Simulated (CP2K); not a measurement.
# C3H8AlB (SMILES B[C]1([AlH2])CC1) at PM6

Aim: the vertical singlet–triplet gap of C3H8AlB at PM6, from 2 runs. 

The calculation is run with CP2K 2026.2.

2 further runs of the same task are left out: 1 that didn't finish, 1 set aside as unsound or not needed.

### 1 The molecule

The species is C3H8AlB (13 atoms), meant as a singlet with charge 0. SMILES: `B[C]1([AlH2])CC1`. The shape comes from a force field and isn't a relaxed structure.

Bond lengths: B1–C2 1.530 Å, C2–Al3 1.999 Å, C2–C4 1.557 Å, C2–C5 1.532 Å, C4–C5 1.464 Å, B1–H6 1.226 Å, B1–H7 1.195 Å, Al3–H8 1.611 Å, Al3–H9 1.635 Å, C4–H10 1.102 Å, C4–H11 1.103 Å, C5–H12 1.118 Å, C5–H13 1.060 Å. Some angles: B1–C2–Al3 119.3°, B1–C2–C4 115.7°, B1–C2–C5 114.9°, Al3–C2–C4 117.3°, Al3–C2–C5 117.7°, C4–C2–C5 56.6°, C2–C4–C5 60.9°, C2–C5–C4 62.6°, C2–B1–H6 124.3°, C2–B1–H7 121.6°.

### 2 Energy and gradient at PM6

The input, run.inp:

```
&GLOBAL
    PROJECT_NAME run
    RUN_TYPE ENERGY_FORCE
    PRINT_LEVEL MEDIUM
&END GLOBAL

&FORCE_EVAL
    METHOD QUICKSTEP
    &DFT
        &QS
            METHOD PM6
            EPS_DEFAULT 1.0E-10
            &SE
                &COULOMB
                    CUTOFF [angstrom] 50
                    RC_RANGE [angstrom] 0
                &END COULOMB
                &EXCHANGE
                    CUTOFF [angstrom] 50
                    RC_RANGE [angstrom] 0
                &END EXCHANGE
            &END SE
        &END QS
        &POISSON
            PERIODIC NONE
            POISSON_SOLVER ANALYTIC
        &END POISSON
        &SCF
            SCF_GUESS ATOMIC
            EPS_SCF 1.0E-07
            MAX_SCF 80
            ADDED_MOS 2
            &DIAGONALIZATION
                ALGORITHM STANDARD
            &END DIAGONALIZATION
            &MIXING
                METHOD DIRECT_P_MIXING
                ALPHA 0.4
            &END MIXING
        &END SCF
        &PRINT
            &MOMENTS
                PERIODIC F
                REFERENCE COM
                MAX_MOMENT 1
            &END MOMENTS
            &MO ON
                ENERGIES T
                OCCUPATION_NUMBERS T
                NDIGITS 6
                &EACH
                    QS_SCF 0
                &END EACH
                ADD_LAST NUMERIC
            &END MO
            &HIRSHFELD OFF
            &END HIRSHFELD
        &END PRINT
    &END DFT
    &SUBSYS
        &CELL
            ABC 16.3 17 17
            PERIODIC NONE
        &END CELL
        &COORD
            B     -1.165400     1.253800    -0.165600
            C     -0.198500     0.090100     0.060000
            Al    -0.591600    -1.244700     1.495000
            C      0.548700    -0.422500    -1.206500
            C      1.271000     0.404500    -0.238500
            H     -0.848900     2.326600    -0.668100
            H     -2.344600     1.127100    -0.015400
            H      0.089500    -2.700300     1.388200
            H     -1.230600    -0.752900     2.916800
            H      0.247300     0.099700    -2.128700
            H      0.755800    -1.504900    -1.172000
            H      1.519100     1.437000    -0.588400
            H      1.968600    -0.148100     0.338100
        &END COORD
        &TOPOLOGY
            &CENTER_COORDINATES
            &END CENTER_COORDINATES
        &END TOPOLOGY
    &END SUBSYS
    &PRINT
        &FORCES ON
        &END FORCES
    &END PRINT
&END FORCE_EVAL
```

Run with:

```
$ OMP_NUM_THREADS=1 cp2k.psmp run.inp > run.out
```

Standard output:

```text
CP2K| version string:                                       CP2K version 2026.2
[...]
 GLOBAL| Method name                                                        CP2K
[...]
 GLOBAL| Run type                                                   ENERGY_FORCE
[...]
                             - Atoms:                                         13
[...]
                             - Spherical basis functions:                     33
[...]
 Number of electrons:                                                         26
[...]
     1 P_Mix/Diag. 0.40E+00    0.0     0.78686007       -13.6693140118 -1.37E+01
[...]
    23 DIIS/Diag.  0.29E-07    0.0     0.00000002       -21.2649388413 -9.95E-14
  *** SCF run converged in    23 steps ***
  Core-core repulsion energy [eV]:                           1717.03698695627895
  Core Hamiltonian energy [eV]:                              -895.95632242870397
  Two-electron integral energy [eV]:                        -2799.45815604673317
  Electronic energy [eV]:                                   -2295.68540045207055
  Total energy [eV]:                                         -578.64841349579171
  Atomic reference energy [eV]:                               582.81695845153490
  Heat of formation [kcal/mol]:                                96.12893795761478
[...]
 SE_DIPOLE| Moment [Debye]         -0.15090214       0.70312628       0.15819527
 SE_DIPOLE| Derivative [a.u.]       0.00000000       0.00000000       0.00000000
 ENERGY| Total FORCE_EVAL ( QS ) energy [hartree]            -21.264938841262683
 FORCES| Atomic forces [hartree/bohr]
 FORCES|   Atom     x               y               z               |f|
 FORCES|      1 -1.50157079E-02  1.36919802E-02 -1.51628705E-02   2.53545745E-02
 FORCES|      2  4.27420071E-03 -1.19907644E-02  9.36648978E-03   1.58043777E-02
 FORCES|      3  1.46461498E-02  1.95798977E-02  4.40115268E-03   2.48445616E-02
 FORCES|      4 -3.39281574E-02 -9.54973936E-03 -8.45854841E-04   3.52566711E-02
 FORCES|      5  6.03578116E-05  1.69340820E-02  1.03721089E-02   1.98581827E-02
 FORCES|      6  2.11523557E-03 -2.01626195E-02  1.18315515E-02   2.34731987E-02
 FORCES|      7  6.35204390E-03 -1.73788460E-03  4.58124520E-03   8.02225107E-03
 FORCES|      8 -1.16899730E-02  1.61200561E-02 -1.86947905E-03   2.00001658E-02
 FORCES|      9  6.60590204E-03 -8.20172920E-03 -2.78177051E-02   2.97444284E-02
 FORCES|     10  2.58518322E-03 -1.62760929E-02 -3.33984482E-03   1.68151401E-02
 FORCES|     11 -2.11326475E-03  5.24393138E-03 -1.71127667E-02   1.80225273E-02
 FORCES|     12  3.38956333E-03 -1.04663557E-02  1.35414563E-02   1.74471998E-02
 FORCES|     13  2.27184667E-02  6.81523831E-03  1.20545165E-02   2.66061566E-02
[...]
```

Run time: 0.42 s. Hardware: 1 thread of Arm Neoverse N1, shared host; peak memory 0.14 GiB.

### 3 The triplet at the same level

The input, job.inp:

```
&GLOBAL
  PROJECT job
  RUN_TYPE ENERGY_FORCE
  PRINT_LEVEL MEDIUM
&END

&FORCE_EVAL
  METHOD QUICKSTEP
  &DFT
    CHARGE 0
    MULTIPLICITY 3
    LSD T
    &QS
      METHOD PM6
      EPS_DEFAULT 1.0E-10
      &SE
        &COULOMB
          CUTOFF [angstrom] 50
          RC_RANGE [angstrom] 0
        &END
        &EXCHANGE
          CUTOFF [angstrom] 50
          RC_RANGE [angstrom] 0
        &END
      &END
    &END
    &POISSON
      PERIODIC NONE
      POISSON_SOLVER ANALYTIC
    &END
    &SCF
      SCF_GUESS ATOMIC
      EPS_SCF 1.0E-07
      MAX_SCF 80
      ADDED_MOS 2
      &DIAGONALIZATION
        ALGORITHM STANDARD
      &END
      &MIXING
        METHOD DIRECT_P_MIXING
        ALPHA 0.4
      &END
    &END
    &PRINT
      &MOMENTS
        PERIODIC F
        REFERENCE COM
        MAX_MOMENT 1
      &END
      &MO ON
        ENERGIES T
        OCCUPATION_NUMBERS T
        NDIGITS 6
        &EACH
          QS_SCF 0
        &END
        ADD_LAST NUMERIC
      &END
      &HIRSHFELD OFF
      &END
    &END
  &END
  &SUBSYS
    &CELL
      ABC [angstrom] 16.3 17 17
      PERIODIC NONE
    &END
    &COORD
      B     -1.165400     1.253800    -0.165600
      C     -0.198500     0.090100     0.060000
      Al    -0.591600    -1.244700     1.495000
      C      0.548700    -0.422500    -1.206500
      C      1.271000     0.404500    -0.238500
      H     -0.848900     2.326600    -0.668100
      H     -2.344600     1.127100    -0.015400
      H      0.089500    -2.700300     1.388200
      H     -1.230600    -0.752900     2.916800
      H      0.247300     0.099700    -2.128700
      H      0.755800    -1.504900    -1.172000
      H      1.519100     1.437000    -0.588400
      H      1.968600    -0.148100     0.338100
    &END
    &TOPOLOGY
      &CENTER_COORDINATES
      &END
    &END
  &END
  &PRINT
    &FORCES ON
    &END
  &END
&END
```

Run with:

```
$ OMP_NUM_THREADS=1 cp2k.psmp -i job.inp > job.out 2>&1
```

Standard output:

```text
CP2K| version string:                                       CP2K version 2026.2
[...]
 GLOBAL| Method name                                                        CP2K
[...]
 GLOBAL| Run type                                                   ENERGY_FORCE
[...]
                             - Atoms:                                         13
[...]
                             - Spherical basis functions:                     33
[...]
 Number of electrons:                                                         14
[...]
     1 P_Mix/Diag. 0.40E+00    0.0     0.39376446       -13.6693140118 -1.37E+01
[...]
    40 DIIS/Diag.  0.73E-07    0.0     0.00000009       -21.1269379666 -9.38E-13
  *** SCF run converged in    40 steps ***
  Core-core repulsion energy [eV]:                           1717.03698695627895
  Core Hamiltonian energy [eV]:                              -893.79482122991567
  Two-electron integral energy [eV]:                        -2796.27076889574755
  Electronic energy [eV]:                                   -2291.93020567778922
  Total energy [eV]:                                         -574.89321872151038
  Atomic reference energy [eV]:                               582.81695845153490
  Heat of formation [kcal/mol]:                               182.72579352907997
[...]
 SE_DIPOLE| Moment [Debye]         -0.55774563       1.25582733      -0.09324686
 SE_DIPOLE| Derivative [a.u.]       0.00000000       0.00000000       0.00000000
 ENERGY| Total FORCE_EVAL ( QS ) energy [hartree]            -21.126937966552724
 FORCES| Atomic forces [hartree/bohr]
 FORCES|   Atom     x               y               z               |f|
 FORCES|      1  2.89435105E-02 -4.89362358E-02  2.42029184E-02   6.17920969E-02
 FORCES|      2 -2.52214781E-02  2.19914389E-02 -1.85329992E-02   3.82520379E-02
 FORCES|      3  1.05488049E-02  1.56610749E-02  1.97703662E-02   2.73388722E-02
 FORCES|      4 -3.26522061E-02 -1.17419503E-02 -2.03394664E-03   3.47588391E-02
 FORCES|      5  1.54742737E-02  1.47941434E-02  8.13347273E-03   2.29013799E-02
 FORCES|      6 -1.20298230E-02 -2.55998341E-03  2.35468118E-03   1.25225668E-02
 FORCES|      7 -7.54113630E-03  1.54683219E-02 -8.74709821E-03   1.93041303E-02
 FORCES|      8 -1.09447865E-02  1.68470858E-02 -4.45227038E-03   2.05775451E-02
 FORCES|      9  6.55454908E-03 -7.91709141E-03 -2.82264567E-02   3.00395624E-02
 FORCES|     10  2.09285940E-03 -1.64198514E-02 -3.21921212E-03   1.68628262E-02
 FORCES|     11 -1.14500712E-03  5.77536893E-03 -1.69699857E-02   1.79623591E-02
 FORCES|     12  2.89148132E-03 -9.69783918E-03  1.46280284E-02   1.77872979E-02
 FORCES|     13  2.30289583E-02  6.73551766E-03  1.30925020E-02   2.73333812E-02
[...]
```

Run time: 0.52 s. Hardware: 1 thread of Arm Neoverse N1, shared host; peak memory 0.14 GiB.

### 4 Results

At PM6:

```
                                          quantity           value
                             singlet: total energy    -21.26494 Eh
                            singlet: dipole moment          0.74 D
                              singlet: HOMO energy        -9.85 eV
                              singlet: LUMO energy         0.19 eV
                            singlet: HOMO–LUMO gap        10.04 eV
singlet: heat of formation at this unrelaxed shape   96.1 kcal/mol
                 singlet: largest force on an atom      1.813 eV/Å
                             triplet: total energy    -21.12694 Eh
                            triplet: dipole moment          1.38 D
       triplet: HOMO energy (highest over α and β)        -6.37 eV
        triplet: LUMO energy (lowest over α and β)        -3.73 eV
triplet: heat of formation at this unrelaxed shape  182.7 kcal/mol
                 triplet: largest force on an atom      3.177 eV/Å
  vertical energy of the triplet above the singlet        3.755 eV
```

What this shows: At this shape the triplet lies 3.76 eV (87 kcal/mol) above the singlet. The largest force (singlet) is 1.81 eV/Å: the shape isn't a stationary point for this species at this level.
